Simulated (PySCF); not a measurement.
# The bond of RbN+, level by level

One job finds the state of RbN+, follows it along the bond with each method and fits the curves.

The runs use PySCF 2.14.0; Rb jorge-DZP-DKH, N jorge-DZP-DKH, spin-free X2C with a Gaussian nucleus.

**1. Set-up**

Settings of the job:

```yaml
atoms: Rb, N
charge: 1
basis: Rb jorge-DZP-DKH, N jorge-DZP-DKH
Hamiltonian: spin-free X2C with a Gaussian nucleus
basis_functions: 51
electrons_treated: 43
masses_in_u: 84.9118, 14.0031
levels: PBE0, PBE, r²SCAN, MN15, B2PLYP, M06, LC-ωPBE, HF, MP2, SCS-MP2, CCSD, CCSD(T)
grid: 80 radial by 434 angular points
occupations: held fixed by the projection of orbital angular momentum
dissociation_limit: Rb+ + N, each in its ground configuration
starting_distance_in_angstrom: 2.815
values_of_2S_to_try: 1, 3
```

Launch:

```bash
OMP_NUM_THREADS=1 python dia.py task.json out
```

After the search, every level is run at each distance in turn; below they are sorted by level.

**2. Search for the lowest state**

Unrestricted PBE0 solutions at 2.815 Å, counted from the lowest. The search isn't exhaustive.

```
2Ms+1   unpaired          term  E (eV)  ⟨S²⟩  ⟨Lz²⟩  μ (D)
    4  σ ↑, π ↑↑           ⁴Σ⁻    0.00  3.75   0.00  -1.43
    2  σ ↓, π ↑↑  not assigned    1.20  1.75   0.00  -1.48
    2  σ ↑, π ↑↓  not assigned    1.20  1.75   2.01  -1.46
    2        π ↑            ²Π    2.92  0.75   1.00  -1.32
    2        σ ↑  not assigned    3.11  0.75   2.00  -1.46
    2        π ↑            ²Π    3.27  0.75   1.00  -1.64
```

6 of 10 solutions are listed, lowest first.

A term symbol stands only where ⟨S²⟩ and ⟨Lz²⟩ are near those of a pure state. A positive dipole points from Rb to N; in an ion it is taken about the centre of mass and does not tell which atom is negative.

The most promising solutions are followed along the bond (rough minima from three points):

```
2Ms+1   unpaired  R at minimum (Å)  energy at minimum (eV)
    4  σ ↑, π ↑↑              3.37                    0.00
    2  σ ↓, π ↑↑              3.40                    1.20
    2  σ ↑, π ↑↓              3.39                    1.20
```

The search made 10 SCF attempts at the starting distance; with the short scans it took 10 s of wall time (1 thread of Arm Neoverse V2, shared host).

**3. The PBE0 curve of the state that the search chose**

State followed: ⁴Σ⁻ (quartet), unpaired electrons σ ↑, π ↑↑. The scan is laid around 3.371 Å.

The SCF at the reference distance, 3.371 Å, printed:

```text
******** <class 'pyscf.dft.uks_symm.SymAdaptedUKS'> ********
method = SymAdaptedUKS
initial guess = minao
damping factor = 0
level_shift factor = 0
DIIS = <class 'pyscf.scf.diis.CDIIS'>
diis_start_cycle = 1
diis_space = 10
diis_damp = 0
SCF conv_tol = 1e-09
SCF conv_tol_grad = None
SCF max_cycles = 60
direct_scf = False
max_memory 909 MB (current use 296 MB)
number electrons alpha = 23  beta = 20
XC library pyscf.dft.libxc version 7.0.0
    S. Lehtola, C. Steigemann, M. J.T. Oliveira, and M. A.L. Marques.,  SoftwareX 7, 1–5 (2018)
XC functionals = PBE0
    C. Adamo and V. Barone.,  J. Chem. Phys. 110, 6158 (1999)
    M. Ernzerhof and G. E. Scuseria.,  J. Chem. Phys. 110, 5029 (1999)
small_rho_cutoff = 0
Overwritten attributes  get_occ get_k get_jk get_j get_hcore  of <class 'pyscf.dft.uks_symm.SymAdaptedUKS'>
<class 'pyscf.dft.uks_symm.SymAdaptedUKS'> does not have attributes  refdm
Set gradient conv threshold to 3.16228e-05
init E= -3034.83058979633
cycle= 1 E= -3034.83123835314  delta_E= -0.000649  |g|= 0.00064  |ddm|= 0.0138
cycle= 2 E= -3034.8312386048  delta_E= -2.52e-07  |g|= 0.00018  |ddm|= 0.000817
cycle= 3 E= -3034.83123864114  delta_E= -3.63e-08  |g|= 9.47e-05  |ddm|= 0.000293
cycle= 4 E= -3034.83123864879  delta_E= -7.65e-09  |g|= 2.23e-05  |ddm|= 0.000127
cycle= 5 E= -3034.83123864917  delta_E= -3.76e-10  |g|= 2.97e-06  |ddm|= 3.11e-05
Extra cycle  E= -3034.83123864917  delta_E= -1.82e-12  |g|= 1.37e-06  |ddm|= 4.96e-06
converged SCF energy = -3034.83123864917  <S^2> = 3.7521893  2S+1 = 4.0010945
```

The curve and what changes along it:

```
 R (Å)  E (eV)  μ (D)  Mulliken charge of Rb (e)  Mayer bond order  ⟨S²⟩  HOMO (eV)  LUMO (eV)
2.8991  0.0412  -1.51                       0.98              0.05  3.75     -15.02      -7.31
3.0339  0.0158  -1.63                       0.98              0.05  3.75     -14.82      -7.14
3.1687  0.0040  -1.75                       0.98              0.05  3.75     -14.63      -6.97
3.2699  0.0006  -1.84                       0.98              0.05  3.75     -14.49      -6.84
3.3710  0.0000  -1.93                       0.98              0.04  3.75     -14.36      -6.72
3.4721  0.0012  -2.02                       0.98              0.04  3.75     -14.24      -6.61
3.6070  0.0044  -2.13                       0.98              0.04  3.75     -14.09      -6.46
3.7755  0.0097  -2.27                       0.98              0.04  3.75     -13.91      -6.28
3.9778  0.0164  -2.44                       0.98              0.03  3.75     -13.71      -6.09
4.2475  0.0248  -2.66                       0.99              0.03  3.75     -13.47      -5.86
```

The fit gives Re = 3.347 Å, ωe = 66.1 cm⁻¹, ωexe = 3.01 cm⁻¹, αe = 0.00587 cm⁻¹, Be = 0.1252 cm⁻¹, De = 0.061 eV, μ = -1.91 D.

Orbitals nearest the gap at 3.371 Å:

| spin | orbital | ε (eV) | filled | made of |
| --- | --- | --- | --- | --- |
| β | σ | -40.52 | yes | Rb s 100 % |
| β | σ | -23.48 | yes | Rb p 100 % |
| α | π | -23.48 | yes | Rb p 100 % |
| β | π | -23.48 | yes | Rb p 100 % |
| β | π | -23.48 | yes | Rb p 100 % |
| α | σ | -23.48 | yes | Rb p 100 % |
| β | σ | -21.02 | yes | N s 98 % |
| α | σ | -14.48 | yes | N p 99 % |
| α | π | -14.36 | yes | N p 100 % |
| α | π | -14.36 | yes | N p 100 % |
| β | σ | -6.72 | no | N p 84 %, Rb s 14 % |
| β | π | -6.31 | no | N p 98 % |
| α | σ | -5.24 | no | Rb s 100 % |
| α | π | -3.16 | no | Rb p 100 % |

Polarisability there: 13.0 bohr³ along the bond, 11.3 across it. Without diffuse functions these come out too small, above all across the bond.

**4. Fields at the reference distance**

The fields below are evaluated on a grid from the run's orbitals.

Frontier orbitals at PBE0 (alpha spin), with the share of their density that lies nearest to each atom:

```csv
orbital,energy (eV),lies on
HOMO-1,-14.36,N2 100 %
HOMO,-14.36,N2 100 %
LUMO,-5.24,Rb1 88 %; N2 12 %
```

ELF in a plane through or near 2 of the atoms.

Ten even steps from ' ' (0.00) to '@' (0.88):
```
                                                        
                                                        
                                                        
            ..::----::            ::::::::..            
          ..--======--..        ..--====--::..          
        ::==**##%%%%##==..      --**####**++--..        
        ==##%%@@@@@@@@##--    ..**%%@@@@%%##**--        
      ..**%%@@%%**##@@%%++    --%%@@@@@@@@@@##++..      
      ::##@@%%::==--++@@**..  ==@@@@####@@@@%%**::      
      --%%@@**==%%%%==@@##..  ==@@%%++****@@@@##::      
      --%%@@**==##%%==@@##..  ==@@%%++****@@@@##::      
      ::##@@%%::==--++@@**..  ==@@@@%%##@@@@%%**::      
      ..**%%@@%%****@@%%++    --%%@@@@@@@@@@##++..      
        ==##%%@@@@@@@@##--    ..**%%@@@@%%##**--        
        ::==**##%%%%##==..      --**####**++--..        
          ..--======--..        ..--====--::..          
            ..::--::::            ::::::::..            
                                                        
                                                        
                                                        
```
The map spans 8.6 Å across and 5.2 Å up, centred on the molecule. Atoms in the plane (x, y in Å): Rb1 (-1.7, 0.0), N2 (1.7, 0.0).

log10 of the density (e/Å³) in the same plane.

Values, 10 rows by 14 columns:
```
-4.0 -4.0 -4.0 -3.9 -3.7 -3.8 -4.0 -4.0 -4.0 -3.9 -4.0 -4.0 -4.0 -4.0
-4.0 -4.0 -3.1 -2.6 -2.3 -2.5 -3.1 -3.4 -3.0 -2.6 -2.7 -3.1 -4.0 -4.0
-4.0 -3.5 -2.3 -1.6 -1.3 -1.5 -2.3 -2.7 -2.2 -1.7 -1.8 -2.3 -3.3 -4.0
-4.0 -2.8 -1.4 -0.5 -0.1 -0.4 -1.4 -2.0 -1.3 -0.6 -0.7 -1.4 -2.5 -3.7
-3.7 -2.4 -0.8  0.2  1.4  0.5 -0.8 -1.5 -0.6  0.4  0.3 -0.7 -2.1 -3.3
-3.7 -2.3 -0.7  0.3  3.7  0.8 -0.7 -1.5 -0.5  1.1  0.5 -0.6 -2.0 -3.2
-3.9 -2.6 -1.1 -0.1  0.3  0.1 -1.0 -1.7 -0.9  0.0 -0.2 -1.0 -2.3 -3.4
-4.0 -3.1 -1.8 -1.1 -0.7 -0.9 -1.8 -2.3 -1.7 -1.2 -1.3 -1.8 -2.9 -4.0
-4.0 -3.7 -2.6 -1.9 -1.7 -1.8 -2.5 -2.9 -2.4 -2.0 -2.1 -2.5 -3.5 -4.0
-4.0 -4.0 -3.7 -3.2 -2.9 -3.1 -3.6 -3.9 -3.5 -3.2 -3.3 -3.7 -4.0 -4.0
```
The map spans 8.6 Å across and 5.2 Å up, centred on the molecule. Atoms in the plane (x, y in Å): Rb1 (-1.7, 0.0), N2 (1.7, 0.0).

On the surface of density 0.002 e/bohr³ the electrostatic potential runs from 3.37 V near N2 to 8.11 V near Rb1.

The spin density lies nearest to N2 100 %.

**5. Excited determinants**

State 2: Ms = 0.5 determinant of mixed spin (⟨S²⟩ = 1.75), unpaired electrons σ ↓, π ↑↑, an excited solution.

Output of the SCF at 3.371 Å:

```text
******** <class 'pyscf.dft.uks_symm.SymAdaptedUKS'> ********
method = SymAdaptedUKS
initial guess = minao
damping factor = 0
level_shift factor = 0
DIIS = <class 'pyscf.scf.diis.CDIIS'>
diis_start_cycle = 1
diis_space = 10
diis_damp = 0
SCF conv_tol = 1e-09
SCF conv_tol_grad = None
SCF max_cycles = 60
direct_scf = False
max_memory 909 MB (current use 349 MB)
number electrons alpha = 22  beta = 21
XC library pyscf.dft.libxc version 7.0.0
    S. Lehtola, C. Steigemann, M. J.T. Oliveira, and M. A.L. Marques.,  SoftwareX 7, 1–5 (2018)
XC functionals = PBE0
    C. Adamo and V. Barone.,  J. Chem. Phys. 110, 6158 (1999)
    M. Ernzerhof and G. E. Scuseria.,  J. Chem. Phys. 110, 5029 (1999)
small_rho_cutoff = 0
Set gradient conv threshold to 3.16228e-05
init E= -3034.7866646954
cycle= 1 E= -3034.78730740774  delta_E= -0.000643  |g|= 0.000376  |ddm|= 0.0139
cycle= 2 E= -3034.78730754863  delta_E= -1.41e-07  |g|= 0.000118  |ddm|= 0.000752
cycle= 3 E= -3034.78730755881  delta_E= -1.02e-08  |g|= 5.09e-05  |ddm|= 0.000185
cycle= 4 E= -3034.78730756064  delta_E= -1.83e-09  |g|= 5.34e-06  |ddm|= 6.62e-05
cycle= 5 E= -3034.78730756067  delta_E= -2.18e-11  |g|= 1.13e-06  |ddm|= 9.15e-06
Extra cycle  E= -3034.78730756067  delta_E= -3.64e-12  |g|= 5.21e-07  |ddm|= 1.85e-06
converged SCF energy = -3034.78730756067  <S^2> = 1.7547218  2S+1 = 2.831764
```

Re = 3.380 Å, ωe = 63.7 cm⁻¹; the determinant mixes terms (⟨S²⟩ = 1.75, ⟨Lz²⟩ = 0.00), so these belong to no real state. Its minimum lies 1.20 eV above that of the lowest state.

State 3: Ms = 0.5 determinant of mixed spin (⟨S²⟩ = 1.75), unpaired electrons σ ↑, π ↑↓, an excited solution.

Output of the SCF at 3.371 Å:

```text
******** <class 'pyscf.dft.uks_symm.SymAdaptedUKS'> ********
method = SymAdaptedUKS
initial guess = minao
damping factor = 0
level_shift factor = 0
DIIS = <class 'pyscf.scf.diis.CDIIS'>
diis_start_cycle = 1
diis_space = 10
diis_damp = 0
SCF conv_tol = 1e-09
SCF conv_tol_grad = None
SCF max_cycles = 60
direct_scf = False
max_memory 909 MB (current use 317 MB)
number electrons alpha = 22  beta = 21
XC library pyscf.dft.libxc version 7.0.0
    S. Lehtola, C. Steigemann, M. J.T. Oliveira, and M. A.L. Marques.,  SoftwareX 7, 1–5 (2018)
XC functionals = PBE0
    C. Adamo and V. Barone.,  J. Chem. Phys. 110, 6158 (1999)
    M. Ernzerhof and G. E. Scuseria.,  J. Chem. Phys. 110, 5029 (1999)
small_rho_cutoff = 0
Set gradient conv threshold to 3.16228e-05
init E= -3034.7864607712
cycle= 1 E= -3034.78708665558  delta_E= -0.000626  |g|= 0.000487  |ddm|= 0.0138
cycle= 2 E= -3034.78708682822  delta_E= -1.73e-07  |g|= 0.000143  |ddm|= 0.000753
cycle= 3 E= -3034.78708684653  delta_E= -1.83e-08  |g|= 6.76e-05  |ddm|= 0.000228
cycle= 4 E= -3034.78708684991  delta_E= -3.38e-09  |g|= 1.3e-05  |ddm|= 8.9e-05
cycle= 5 E= -3034.78708685003  delta_E= -1.21e-10  |g|= 1.77e-06  |ddm|= 1.76e-05
Extra cycle  E= -3034.78708685003  delta_E= -4.55e-13  |g|= 8.42e-07  |ddm|= 3.06e-06
converged SCF energy = -3034.78708685003  <S^2> = 1.75461  2S+1 = 2.831685
```

Re = 3.374 Å, ωe = 63.1 cm⁻¹; the determinant mixes terms (⟨S²⟩ = 1.75, ⟨Lz²⟩ = 2.01), so these belong to no real state. Its minimum lies 1.20 eV above that of the lowest state.

Energy (eV) from the lowest point of the lowest state:

```csv
R (Å),lowest,state 2,state 3
2.899,0.041,1.241,1.245
3.034,0.016,1.214,1.219
3.169,0.004,1.201,1.207
3.270,0.001,1.197,1.203
3.371,0.000,1.195,1.201
3.472,0.001,1.196,1.202
3.607,0.004,1.199,1.205
3.776,0.010,1.204,1.210
3.978,0.016,1.210,1.216
4.247,0.025,1.219,1.224
```

**6. PBE (GGA)**

The SCF at the reference distance, 3.371 Å, printed:

```text
******** <class 'pyscf.dft.uks_symm.SymAdaptedUKS'> ********
method = SymAdaptedUKS
initial guess = minao
damping factor = 0
level_shift factor = 0
DIIS = <class 'pyscf.scf.diis.CDIIS'>
diis_start_cycle = 1
diis_space = 10
diis_damp = 0
SCF conv_tol = 1e-09
SCF conv_tol_grad = None
SCF max_cycles = 60
direct_scf = False
max_memory 909 MB (current use 317 MB)
number electrons alpha = 23  beta = 20
XC library pyscf.dft.libxc version 7.0.0
    S. Lehtola, C. Steigemann, M. J.T. Oliveira, and M. A.L. Marques.,  SoftwareX 7, 1–5 (2018)
XC functionals = PBE
    J. P. Perdew, K. Burke, and M. Ernzerhof.,  Phys. Rev. Lett. 77, 3865 (1996)
    J. P. Perdew, K. Burke, and M. Ernzerhof.,  Phys. Rev. Lett. 78, 1396 (1997)
    J. P. Perdew, K. Burke, and M. Ernzerhof.,  Phys. Rev. Lett. 77, 3865 (1996)
    J. P. Perdew, K. Burke, and M. Ernzerhof.,  Phys. Rev. Lett. 78, 1396 (1997)
small_rho_cutoff = 0
Set gradient conv threshold to 3.16228e-05
init E= -3034.74370062369
cycle= 1 E= -3034.74440783322  delta_E= -0.000707  |g|= 0.00879  |ddm|= 0.0542
cycle= 2 E= -3034.74441382151  delta_E= -5.99e-06  |g|= 0.00471  |ddm|= 0.0123
cycle= 3 E= -3034.74442465349  delta_E= -1.08e-05  |g|= 0.00103  |ddm|= 0.00673
cycle= 4 E= -3034.7444252169  delta_E= -5.63e-07  |g|= 2.13e-05  |ddm|= 0.00124
cycle= 5 E= -3034.74442521698  delta_E= -7.41e-11  |g|= 2.53e-06  |ddm|= 1.38e-05
Extra cycle  E= -3034.74442521699  delta_E= -6.37e-12  |g|= 1.95e-06  |ddm|= 4.68e-06
converged SCF energy = -3034.74442521699  <S^2> = 3.7518056  2S+1 = 4.0009027
```

Re = 3.329 Å, ωe = 69.5 cm⁻¹, ωexe = 2.63 cm⁻¹, αe = 0.00529 cm⁻¹, Be = 0.1265 cm⁻¹, De = 0.076 eV, μ = -1.86 D. 5.8 s of CPU time for 12 points, integrals apart.

**7. r²SCAN (meta-GGA)**

The SCF at the reference distance, 3.371 Å, printed:

```text
******** <class 'pyscf.dft.uks_symm.SymAdaptedUKS'> ********
method = SymAdaptedUKS
initial guess = minao
damping factor = 0
level_shift factor = 0
DIIS = <class 'pyscf.scf.diis.CDIIS'>
diis_start_cycle = 1
diis_space = 10
diis_damp = 0
SCF conv_tol = 1e-09
SCF conv_tol_grad = None
SCF max_cycles = 60
direct_scf = False
max_memory 909 MB (current use 317 MB)
number electrons alpha = 23  beta = 20
XC library pyscf.dft.libxc version 7.0.0
    S. Lehtola, C. Steigemann, M. J.T. Oliveira, and M. A.L. Marques.,  SoftwareX 7, 1–5 (2018)
XC functionals = R2SCAN
    J. W. Furness, A. D. Kaplan, J. Ning, J. P. Perdew, and J. Sun.,  J. Phys. Chem. Lett. 11, 8208-8215 (2020)
    J. W. Furness, A. D. Kaplan, J. Ning, J. P. Perdew, and J. Sun.,  J. Phys. Chem. Lett. 11, 9248-9248 (2020)
    J. W. Furness, A. D. Kaplan, J. Ning, J. P. Perdew, and J. Sun.,  J. Phys. Chem. Lett. 11, 8208-8215 (2020)
    J. W. Furness, A. D. Kaplan, J. Ning, J. P. Perdew, and J. Sun.,  J. Phys. Chem. Lett. 11, 9248-9248 (2020)
small_rho_cutoff = 0
Set gradient conv threshold to 3.16228e-05
init E= -3035.15648351396
cycle= 1 E= -3035.15715177051  delta_E= -0.000668  |g|= 0.00642  |ddm|= 0.0372
cycle= 2 E= -3035.15716379766  delta_E= -1.2e-05  |g|= 0.00127  |ddm|= 0.00649
cycle= 3 E= -3035.15716441339  delta_E= -6.16e-07  |g|= 0.000318  |ddm|= 0.00144
cycle= 4 E= -3035.1571644647  delta_E= -5.13e-08  |g|= 6.34e-05  |ddm|= 0.000425
cycle= 5 E= -3035.15716446786  delta_E= -3.17e-09  |g|= 3.05e-05  |ddm|= 0.000122
cycle= 6 E= -3035.15716446836  delta_E= -4.93e-10  |g|= 5.41e-06  |ddm|= 2.91e-05
Extra cycle  E= -3035.15716446838  delta_E= -2.32e-11  |g|= 1.29e-06  |ddm|= 5.54e-06
converged SCF energy = -3035.15716446838  <S^2> = 3.7538411  2S+1 = 4.0019201
```

Re = 3.329 Å, ωe = 68.4 cm⁻¹, ωexe = 3.77 cm⁻¹, αe = 0.00641 cm⁻¹, Be = 0.1266 cm⁻¹, De = 0.062 eV, μ = -1.89 D.

**8. MN15 (hybrid meta-GGA)**

Output of the SCF at 3.371 Å:

```text
******** <class 'pyscf.dft.uks_symm.SymAdaptedUKS'> ********
method = SymAdaptedUKS
initial guess = minao
damping factor = 0
level_shift factor = 0
DIIS = <class 'pyscf.scf.diis.CDIIS'>
diis_start_cycle = 1
diis_space = 10
diis_damp = 0
SCF conv_tol = 1e-09
SCF conv_tol_grad = None
SCF max_cycles = 60
direct_scf = False
max_memory 909 MB (current use 326 MB)
number electrons alpha = 23  beta = 20
XC library pyscf.dft.libxc version 7.0.0
    S. Lehtola, C. Steigemann, M. J.T. Oliveira, and M. A.L. Marques.,  SoftwareX 7, 1–5 (2018)
XC functionals = MN15
    H. S. Yu, X. He, S. L. Li, and D. G. Truhlar.,  Chem. Sci. 7, 5032-5051 (2016)
    H. S. Yu, X. He, S. L. Li, and D. G. Truhlar.,  Chem. Sci. 7, 5032-5051 (2016)
small_rho_cutoff = 0
Set gradient conv threshold to 3.16228e-05
init E= -3037.09319710417
cycle= 1 E= -3037.13443934036  delta_E= -0.0412  |g|= 0.0542  |ddm|= 0.187
cycle= 2 E= -3037.13453383401  delta_E= -9.45e-05  |g|= 0.00969  |ddm|= 0.0151
cycle= 3 E= -3037.13453705696  delta_E= -3.22e-06  |g|= 0.00118  |ddm|= 0.0024
cycle= 4 E= -3037.13453709956  delta_E= -4.26e-08  |g|= 4.99e-05  |ddm|= 0.000289
cycle= 5 E= -3037.1345371009  delta_E= -1.34e-09  |g|= 1.78e-05  |ddm|= 7.41e-05
cycle= 6 E= -3037.13453710109  delta_E= -1.9e-10  |g|= 5.66e-06  |ddm|= 2.34e-05
Extra cycle  E= -3037.13453710112  delta_E= -3e-11  |g|= 2.62e-06  |ddm|= 8.2e-06
converged SCF energy = -3037.13453710112  <S^2> = 3.7503487  2S+1 = 4.0001744
```

Re = 3.325 Å, ωe = 69.9 cm⁻¹, ωexe = 2.69 cm⁻¹, αe = 0.00511 cm⁻¹, Be = 0.1268 cm⁻¹, De = 0.066 eV, μ = -1.90 D.

**9. B2PLYP (double hybrid)**

Log of the SCF at 3.371 Å:

```text
******** <class 'pyscf.dft.uks_symm.SymAdaptedUKS'> ********
method = SymAdaptedUKS
initial guess = minao
damping factor = 0
level_shift factor = 0
DIIS = <class 'pyscf.scf.diis.CDIIS'>
diis_start_cycle = 1
diis_space = 10
diis_damp = 0
SCF conv_tol = 1e-09
SCF conv_tol_grad = None
SCF max_cycles = 60
direct_scf = False
max_memory 909 MB (current use 326 MB)
number electrons alpha = 23  beta = 20
XC library pyscf.dft.libxc version 7.0.0
    S. Lehtola, C. Steigemann, M. J.T. Oliveira, and M. A.L. Marques.,  SoftwareX 7, 1–5 (2018)
XC functionals = 0.53*HF + 0.47*B88, 0.73*LYP
    A. D. Becke.,  Phys. Rev. A 38, 3098 (1988)
    C. Lee, W. Yang, and R. G. Parr.,  Phys. Rev. B 37, 785 (1988)
    B. Miehlich, A. Savin, H. Stoll, and H. Preuss.,  Chem. Phys. Lett. 157, 200 (1989)
small_rho_cutoff = 0
Set gradient conv threshold to 3.16228e-05
init E= -3034.64076260018
cycle= 1 E= -3034.64146380386  delta_E= -0.000701  |g|= 0.00909  |ddm|= 0.0393
cycle= 2 E= -3034.64147605227  delta_E= -1.22e-05  |g|= 0.00145  |ddm|= 0.00677
cycle= 3 E= -3034.64147699316  delta_E= -9.41e-07  |g|= 0.000383  |ddm|= 0.00163
cycle= 4 E= -3034.64147710761  delta_E= -1.14e-07  |g|= 8.92e-05  |ddm|= 0.000708
cycle= 5 E= -3034.64147711361  delta_E= -6e-09  |g|= 1.71e-05  |ddm|= 0.00013
cycle= 6 E= -3034.64147711399  delta_E= -3.75e-10  |g|= 5.93e-06  |ddm|= 2.62e-05
Extra cycle  E= -3034.64147711403  delta_E= -4.37e-11  |g|= 2.84e-06  |ddm|= 6.93e-06
converged SCF energy = -3034.64147711403  <S^2> = 3.7534743  2S+1 = 4.0017368
```

Re = 3.382 Å, ωe = 63.5 cm⁻¹, Be = 0.1226 cm⁻¹, De = 0.054 eV, μ = -1.96 D.

**10. M06**

Log of the SCF at 3.371 Å:

```text
******** <class 'pyscf.dft.uks_symm.SymAdaptedUKS'> ********
method = SymAdaptedUKS
initial guess = minao
damping factor = 0
level_shift factor = 0
DIIS = <class 'pyscf.scf.diis.CDIIS'>
diis_start_cycle = 1
diis_space = 10
diis_damp = 0
SCF conv_tol = 1e-09
SCF conv_tol_grad = None
SCF max_cycles = 60
direct_scf = False
max_memory 909 MB (current use 327 MB)
number electrons alpha = 23  beta = 20
XC library pyscf.dft.libxc version 7.0.0
    S. Lehtola, C. Steigemann, M. J.T. Oliveira, and M. A.L. Marques.,  SoftwareX 7, 1–5 (2018)
XC functionals = M06
    Y. Zhao and D. G. Truhlar.,  Theor. Chem. Acc. 120, 215 (2008)
    Y. Zhao and D. G. Truhlar.,  Theor. Chem. Acc. 120, 215 (2008)
small_rho_cutoff = 0
Set gradient conv threshold to 3.16228e-05
init E= -3035.17397372366
cycle= 1 E= -3035.17560564064  delta_E= -0.00163  |g|= 0.00914  |ddm|= 0.0753
cycle= 2 E= -3035.17563613545  delta_E= -3.05e-05  |g|= 0.00218  |ddm|= 0.0117
cycle= 3 E= -3035.17563890735  delta_E= -2.77e-06  |g|= 0.000929  |ddm|= 0.00373
cycle= 4 E= -3035.17563936559  delta_E= -4.58e-07  |g|= 7.32e-05  |ddm|= 0.00114
cycle= 5 E= -3035.17563937134  delta_E= -5.76e-09  |g|= 1.58e-05  |ddm|= 0.000123
cycle= 6 E= -3035.17563937158  delta_E= -2.38e-10  |g|= 2.72e-06  |ddm|= 2.21e-05
Extra cycle  E= -3035.17563937158  delta_E= -3.64e-12  |g|= 1.19e-06  |ddm|= 3.41e-06
converged SCF energy = -3035.17563937158  <S^2> = 3.7550283  2S+1 = 4.0025133
```

No constants are quoted: fits of two degrees disagree. 8.4 s of CPU time for 12 points, integrals apart.

**11. LC-ωPBE (range-separated hybrid)**

The SCF at the reference distance, 3.371 Å, printed:

```text
******** <class 'pyscf.dft.uks_symm.SymAdaptedUKS'> ********
method = SymAdaptedUKS
initial guess = minao
damping factor = 0
level_shift factor = 0
DIIS = <class 'pyscf.scf.diis.CDIIS'>
diis_start_cycle = 1
diis_space = 10
diis_damp = 0
SCF conv_tol = 1e-09
SCF conv_tol_grad = None
SCF max_cycles = 60
direct_scf = False
max_memory 909 MB (current use 327 MB)
number electrons alpha = 23  beta = 20
XC library pyscf.dft.libxc version 7.0.0
    S. Lehtola, C. Steigemann, M. J.T. Oliveira, and M. A.L. Marques.,  SoftwareX 7, 1–5 (2018)
XC functionals = LC_WPBE
    O. A. Vydrov and G. E. Scuseria.,  J. Chem. Phys. 125, 234109 (2006)
small_rho_cutoff = 0
Set gradient conv threshold to 3.16228e-05
init E= -3034.82692228757
cycle= 1 E= -3034.82784323915  delta_E= -0.000921  |g|= 0.0113  |ddm|= 0.0718
cycle= 2 E= -3034.82785857537  delta_E= -1.53e-05  |g|= 0.00203  |ddm|= 0.00864
cycle= 3 E= -3034.82785920065  delta_E= -6.25e-07  |g|= 0.000268  |ddm|= 0.00154
cycle= 4 E= -3034.82785926842  delta_E= -6.78e-08  |g|= 3.18e-05  |ddm|= 0.00063
cycle= 5 E= -3034.82785927015  delta_E= -1.73e-09  |g|= 8.73e-06  |ddm|= 8.9e-05
cycle= 6 E= -3034.8278592703  delta_E= -1.53e-10  |g|= 2.24e-06  |ddm|= 2.5e-05
Extra cycle  E= -3034.82785927031  delta_E= -6.37e-12  |g|= 1.18e-06  |ddm|= 2.65e-06
converged SCF energy = -3034.82785927031  <S^2> = 3.7511108  2S+1 = 4.0005554
```

Re = 3.429 Å, ωe = 58.3 cm⁻¹, Be = 0.1193 cm⁻¹, De = 0.052 eV, μ = -2.00 D.

(Part 1 of 2 ends here.)
